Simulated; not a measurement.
This session for a geometry optimisation of C₂H₄AlN, SMILES [AlH2][C]1=NC1 with the program, Python API holds a mistake.

The cells in order, each with its output:

```python
import itertools

import dft as az
from ase.data import atomic_numbers, covalent_radii
import numpy as np
```

```python
BASIS_SET = "def2-SVP"
FUNCTIONAL = "HF"
NET_CHARGE = 1
```

```python
geometry_ang = [
    ("Al", [-0.6173, 1.524, -0.1424]),
    ("C", [0.186, -0.1454, 0.2974]),
    ("N", [0.8869, -0.943, 1.1726]),
    ("C", [0.586, -1.4063, -0.0158]),
    ("H", [-1.4096, 1.7339, -1.5734]),
    ("H", [-0.6141, 2.8005, 0.8786]),
    ("H", [1.3687, -1.507, -0.7385]),
    ("H", [-0.2944, -2.1139, 0.0658]),
]
c2h4aln = az.Crystal.molecule()
for symbol, xyz in geometry_ang:
    c2h4aln = c2h4aln.atom(symbol, xyz)

base = (
    c2h4aln.calculation()
    .basis(gaussian=BASIS_SET)  # atom-centred Gaussian functions
    .functional(FUNCTIONAL)
    .charge(NET_CHARGE)
)
symbols = [site.symbol for site in c2h4aln.cartesian_sites]
start = np.array([site.position_ang for site in c2h4aln.cartesian_sites], dtype=float)
report = base.relax(force_tolerance=0.005, max_steps=30).run(threads=1, backend="cpu").report
end = np.array(report["positions_ang"])
```

    Traceback (most recent call last):
      File "<cell 3>", line 23, in <module>
        report = base.relax(force_tolerance=0.005, max_steps=30).run(threads=1, backend="cpu").report
                 ~~~~~~~~~~~~~~~~~~~~~~~~~~~~~~~~~~~~~~~~~~~~~~~~~~~^^^^^^^^^^^^^^^^^^^^^^^^^^
      ...
    dft.NonConvergedError: geometry relaxation did not converge after 30 steps: max|allowed force component| = 1.03e-1 eV/Å (threshold 5.0e-3). Raise `relax.max_steps` over both its present limit and 30, loosen `relax.f_tol`, or start from a geometry closer to equilibrium. Where this run's directory can be resumed (`checkpoint.write`), a resume goes on for up to `relax.max_steps` more

Find the fault and give the corrected session.

The fault: the net charge is wrong for this system. The cap on steps that the faulty run carried goes too. Mended:

```diff
--- before
+++ after
@@
 FUNCTIONAL = "HF"
-NET_CHARGE = 1
 
@@
     .functional(FUNCTIONAL)
-    .charge(NET_CHARGE)
 )
@@
 start = np.array([site.position_ang for site in c2h4aln.cartesian_sites], dtype=float)
-report = base.relax(force_tolerance=0.005, max_steps=30).run(threads=1, backend="cpu").report
+report = base.relax(force_tolerance=0.005).run(threads=1, backend="cpu").report
 end = np.array(report["positions_ang"])
```

Run as a notebook:

(earlier cells as before)

In [2]:
```python
BASIS_SET = "def2-SVP"
FUNCTIONAL = "HF"
```

In [3]:
```python
geometry_ang = [
    ("Al", [-0.6173, 1.524, -0.1424]),
    ("C", [0.186, -0.1454, 0.2974]),
    ("N", [0.8869, -0.943, 1.1726]),
    ("C", [0.586, -1.4063, -0.0158]),
    ("H", [-1.4096, 1.7339, -1.5734]),
    ("H", [-0.6141, 2.8005, 0.8786]),
    ("H", [1.3687, -1.507, -0.7385]),
    ("H", [-0.2944, -2.1139, 0.0658]),
]
c2h4aln = az.Crystal.molecule()
for symbol, xyz in geometry_ang:
    c2h4aln = c2h4aln.atom(symbol, xyz)

base = (
    c2h4aln.calculation()
    .basis(gaussian=BASIS_SET)  # atom-centred Gaussian functions
    .functional(FUNCTIONAL)
)
symbols = [site.symbol for site in c2h4aln.cartesian_sites]
start = np.array([site.position_ang for site in c2h4aln.cartesian_sites], dtype=float)
report = base.relax(force_tolerance=0.005).run(threads=1, backend="cpu").report
end = np.array(report["positions_ang"])
```

In [4]:
```python
for key in ("converged", "free_energy_ev", "reference_energy_ev", "n_frozen", "n_occupied", "n_virtual"):
    print(f"{key:22s} {report[key]}")

# pairs closer than 1.2 times the sum of covalent radii, before or after
radius = [covalent_radii[atomic_numbers[s]] for s in symbols]
span = lambda where, i, j: np.linalg.norm(where[i] - where[j])
bonded = [(i, j) for i, j in itertools.combinations(range(len(symbols)), 2) if min(span(start, i, j), span(end, i, j)) < 1.2 * (radius[i] + radius[j])]
print("pair        before    after (A)")
for i, j in bonded:
    print(f"{symbols[i]}{i}-{symbols[j]}{j}".ljust(10), f"{span(start, i, j):8.4f} {span(end, i, j):8.4f}")
```
```text
converged              True
free_energy_ev         -10181.479615455883
reference_energy_ev    -10181.479615455883
n_frozen               0
n_occupied             [18, 18]
n_virtual              [62, 62]
pair        before    after (A)
Al0-C1       1.9041   1.9708
Al0-H4       1.6491   1.5723
Al0-H5       1.6346   1.5709
C1-N2        1.3760   1.2411
C1-C3        1.3594   1.4656
N2-C3        1.3105   1.4705
C3-H6        1.0701   1.0870
C3-H7        1.1325   1.0870
```

What to keep in mind:
- Total energies depend on the basis set; only differences at equal settings carry meaning.
- The end point is the stationary point reached from this start; no frequency run checks that it is a minimum, and the basis set is modest.
- Run time: 11 s on 1 thread of Arm Neoverse V1 (shared host), peak memory 0.21 GiB.
